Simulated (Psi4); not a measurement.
# UCCSD/def2-TZVPP (core potential) run of InHCl (SMILES [Cl][InH])

Aim: the vertical doublet–quartet gap of InHCl at UCCSD/def2-TZVPP (core potential), from 2 runs. 

The results are computed with Psi4 1.11.

2 further runs of the same task are left out: 2 set aside as unsound or not needed.

## Step 1: The molecule

InHCl has 3 atoms, charge 0, and is taken as a doublet. As SMILES, `[Cl][InH]`. The coordinates come from a PBE0-D4/def2-TZVP relaxation.

Bond lengths: Cl1–In2 2.365 Å, In2–H3 1.773 Å. Angles: Cl1–In2–H3 115.3°.

## Step 2: The energy at UCCSD/def2-TZVPP (core potential)

File clhin_ase.py:

```python
import numpy as np
from ase.calculators.psi4 import Psi4
from ase import Atoms

mol = Atoms(['Cl', 'In', 'H'], positions=[
    [-1.649800, 0.396800, -0.867400],
    [0.409500, 0.542400, 0.286100],
    [1.229400, -1.003900, 0.568100],
])
calc = Psi4(atoms=mol, method='ccsd', basis='def2-TZVPP', memory='2200MB', num_threads=1, charge=0, multiplicity=2, label='calc', reference='uhf')
calc.psi4.set_options({'puream': True, 'e_convergence': 1e-09, 'd_convergence': 1e-08, 'scf_type': 'pk', 'num_frozen_docc': 9, 'maxiter': 100})
mol.calc = calc

print(f'energy: {mol.get_potential_energy():.6f} eV')
```

Command:

```sh
$ python clhin_ase.py
```

calc.dat:

```text
[...]
    !!!  WARNING: ECP capability is in beta. Please check occupations closely.  !!!
[...]
  Running in c1 symmetry.
[...]
  Nuclear repulsion =   88.717601164286506
[...]
  Multiplicity = 2
[...]
  Nalpha       = 20
  Nbeta        = 19
[...]
    Number of basis functions: 106
[...]
   @UHF iter   1:  -649.27651376942117   -1.14187e+00   3.56011e-03 DIIS/ADIIS
[...]
   @UHF iter  15:  -649.33744220021174   -5.68434e-12   5.50288e-09 DIIS
[...]
   @S^2 Observed:                7.682446353E-01
[...]
    Orbital Energies [Eh]
    ---------------------
    Alpha Occupied:
       1A   -104.792636     2A    -10.521134     3A     -7.989184
       4A     -7.986568     5A     -7.986551     6A     -5.414578
       7A     -3.672990     8A     -3.668306     9A     -3.664452
      10A     -1.084653    11A     -1.058774    12A     -1.057010
      13A     -1.053799    14A     -1.051174    15A     -1.013582
      16A     -0.564813    17A     -0.469797    18A     -0.438289
      19A     -0.437220    20A     -0.322308
    Alpha Virtual:
      21A      0.005470    22A      0.063174    23A      0.093513
      24A      0.131117    25A      0.161223    26A      0.178506
[...]
  @UHF Final Energy:  -649.33744220021174
   => Energetics <=
    Nuclear Repulsion Energy =             88.7176011642865063
    One-Electron Energy =               -1148.0760989771479217
    Two-Electron Energy =                 410.0210556126497750
    Total Energy =                       -649.3374422002117399
  UHF NO Occupations:
  HONO-2 :   18  A 1.9993552
  HONO-1 :   19  A 1.9921078
[...]
 Multipole Moments:
 ------------------------------------------------------------------------------------
     Multipole            Electronic (a.u.)      Nuclear  (a.u.)        Total (a.u.)
 ------------------------------------------------------------------------------------
 L = 1.  Multiply by 2.5417464519 to convert [e a0] to [Debye]
 Dipole X            :         30.8666406          -29.8351934            1.0314472
 Dipole Y            :          4.6283595           -4.3513317            0.2770278
 Dipole Z            :         17.5599585          -16.9596498            0.6003087
 Magnitude           :                                                    1.2251524
[...]
      * MP2 total energy                      = -649.789389499430854
[...]
      * CCSD total energy                     = -649.807441111185994
```

On the terminal:

```text
energy: -17682.161122 eV
```

It took 98 s on 1 thread of Intel Xeon Platinum 8488C (Sapphire Rapids), shared host; peak memory 1.1 GiB.

## Step 3: The quartet

File job.json:

```json
{
  "schema_name": "qcschema_input",
  "schema_version": 1,
  "molecule": {
    "schema_name": "qcschema_molecule",
    "schema_version": 2,
    "symbols": ["Cl", "In", "H"],
    "geometry": [-3.11767016, 0.74984333, -1.63914844, 0.77384285, 1.02498745, 0.54065064, 2.3232293, -1.89709606, 1.07355341],
    "molecular_charge": 0,
    "molecular_multiplicity": 4,
    "fix_symmetry": "c1",
    "fix_com": true,
    "fix_orientation": true
  },
  "driver": "energy",
  "model": {
    "method": "ccsd",
    "basis": "def2-TZVPP"
  },
  "keywords": {
    "reference": "uhf",
    "puream": true,
    "e_convergence": 1e-09,
    "d_convergence": 1e-08,
    "scf_type": "pk",
    "num_frozen_docc": 9,
    "maxiter": 100
  }
}
```

Command:

```sh
$ psi4 --qcschema job.json -n 1 --memory 2200MB
```

stdout:

```text
[...]
    !!!  WARNING: ECP capability is in beta. Please check occupations closely.  !!!
[...]
  Running in c1 symmetry.
[...]
  Nuclear repulsion =   88.717601216330237
[...]
  Multiplicity = 4
[...]
  Nalpha       = 21
  Nbeta        = 18
[...]
    Number of basis functions: 106
[...]
   @UHF iter   1:  -649.09533810449932   -1.04171e+00   3.64800e-03 ADIIS/DIIS
[...]
   @UHF iter  17:  -649.17304272050001   -1.13687e-11   6.00586e-09 DIIS
[...]
   @S^2 Observed:                3.765018879E+00
[...]
    Orbital Energies [Eh]
    ---------------------
    Alpha Occupied:
       1A   -104.815754     2A    -10.543234     3A     -8.014565
       4A     -8.008569     5A     -8.008323     6A     -5.424826
       7A     -3.683769     8A     -3.675816     9A     -3.675370
      10A     -1.102700    11A     -1.083178    12A     -1.063532
      13A     -1.062560    14A     -1.058229    15A     -1.032733
      16A     -0.708989    17A     -0.527693    18A     -0.461610
      19A     -0.458091    20A     -0.366895    21A     -0.237843
    Alpha Virtual:
      22A      0.048863    23A      0.074523    24A      0.116299
      25A      0.127465    26A      0.155510    27A      0.210391
[...]
  @UHF Final Energy:  -649.17304272050001
   => Energetics <=
    Nuclear Repulsion Energy =             88.7176012163302374
    One-Electron Energy =               -1147.2979056445960850
    Two-Electron Energy =                 409.4072617077658833
    Total Energy =                       -649.1730427205000069
  UHF NO Occupations:
  HONO-2 :   19  A 1.0000000
  HONO-1 :   20  A 1.0000000
[...]
 Multipole Moments:
 ------------------------------------------------------------------------------------
     Multipole            Electronic (a.u.)      Nuclear  (a.u.)        Total (a.u.)
 ------------------------------------------------------------------------------------
 L = 1.  Multiply by 2.5417464519 to convert [e a0] to [Debye]
 Dipole X            :         35.5377447          -34.4264636            1.1112811
 Dipole Y            :        -32.9184567           32.3749770           -0.5434797
 Dipole Z            :         15.9920495          -15.4383066            0.5537428
 Magnitude           :                                                    1.3553402
[...]
      * MP2 total energy                      = -649.602567349729384
[...]
      * CCSD total energy                     = -649.621606323968763
[...]
```

The result, in JSON:

```text
{
 "driver": "energy",
 "model": {
  "method": "ccsd",
  "basis": "def2-TZVPP"
 },
 "success": true,
 "return_result": -649.6216063239688,
 "properties": {
  "calcinfo_nbasis": 106,
  "calcinfo_nmo": 106,
  "calcinfo_nalpha": 21,
  "calcinfo_nbeta": 18,
  "calcinfo_natom": 3,
  "nuclear_repulsion_energy": 88.71760121633024,
  "return_energy": -649.6216063239688,
  "scf_one_electron_energy": -1147.297905644596,
  "scf_two_electron_energy": 409.4072617077659,
  "scf_dipole_moment": [1.1112810810023532, -0.5434796831141497, 0.5537428277409173],
  "scf_total_energy": -649.1730427205,
  "scf_iterations": 17,
  "mp2_same_spin_correlation_energy": -0.14039736095156446,
  "mp2_opposite_spin_correlation_energy": -0.28912726828518553,
  "mp2_singles_energy": -5.5871360940355835e-28,
  "mp2_doubles_energy": -0.42952462923675,
  "mp2_correlation_energy": -0.42952462923675,
  "mp2_total_energy": -649.6025673497294,
  "ccsd_same_spin_correlation_energy": -0.13397658083754066,
  "ccsd_opposite_spin_correlation_energy": -0.3145870226385996,
  "ccsd_singles_energy": -1.3884797773130028e-16,
  "ccsd_doubles_energy": -0.44856360347614027,
  "ccsd_correlation_energy": -0.4485636034761404,
  "ccsd_total_energy": -649.6216063239688,
  "ccsd_iterations": 23
 }
}
```

Run time: 1.7 min. Hardware: 1 thread of Intel Xeon Platinum 8488C (Sapphire Rapids), shared host; peak memory 1.1 GiB.

## Step 4: Outcome

Level: UCCSD/def2-TZVPP (core potential), 9 core orbitals frozen.

```
                                                           quantity          value
                                              doublet: total energy  -649.80744 Eh
doublet: HOMO energy (Hartree–Fock orbitals) (highest over α and β)       -8.77 eV
 doublet: LUMO energy (Hartree–Fock orbitals) (lowest over α and β)       -0.08 eV
               doublet: correlation energy (9 core orbitals frozen)     -470.0 mEh
                         doublet: ⟨S²⟩ of the reference determinant          0.768
                                             doublet: T1 diagnostic          0.026
                                              quartet: total energy  -649.62161 Eh
quartet: HOMO energy (Hartree–Fock orbitals) (highest over α and β)       -6.47 eV
 quartet: LUMO energy (Hartree–Fock orbitals) (lowest over α and β)       -3.24 eV
               quartet: correlation energy (9 core orbitals frozen)     -448.6 mEh
                         quartet: ⟨S²⟩ of the reference determinant          3.765
                                             quartet: T1 diagnostic          0.061
                   vertical energy of the quartet above the doublet       5.057 eV
```

In words: At this shape the quartet lies 5.06 eV (488 kJ/mol) above the doublet. The T1 diagnostic (quartet) of 0.061 is above the customary mark for such species, so a single reference may not serve.
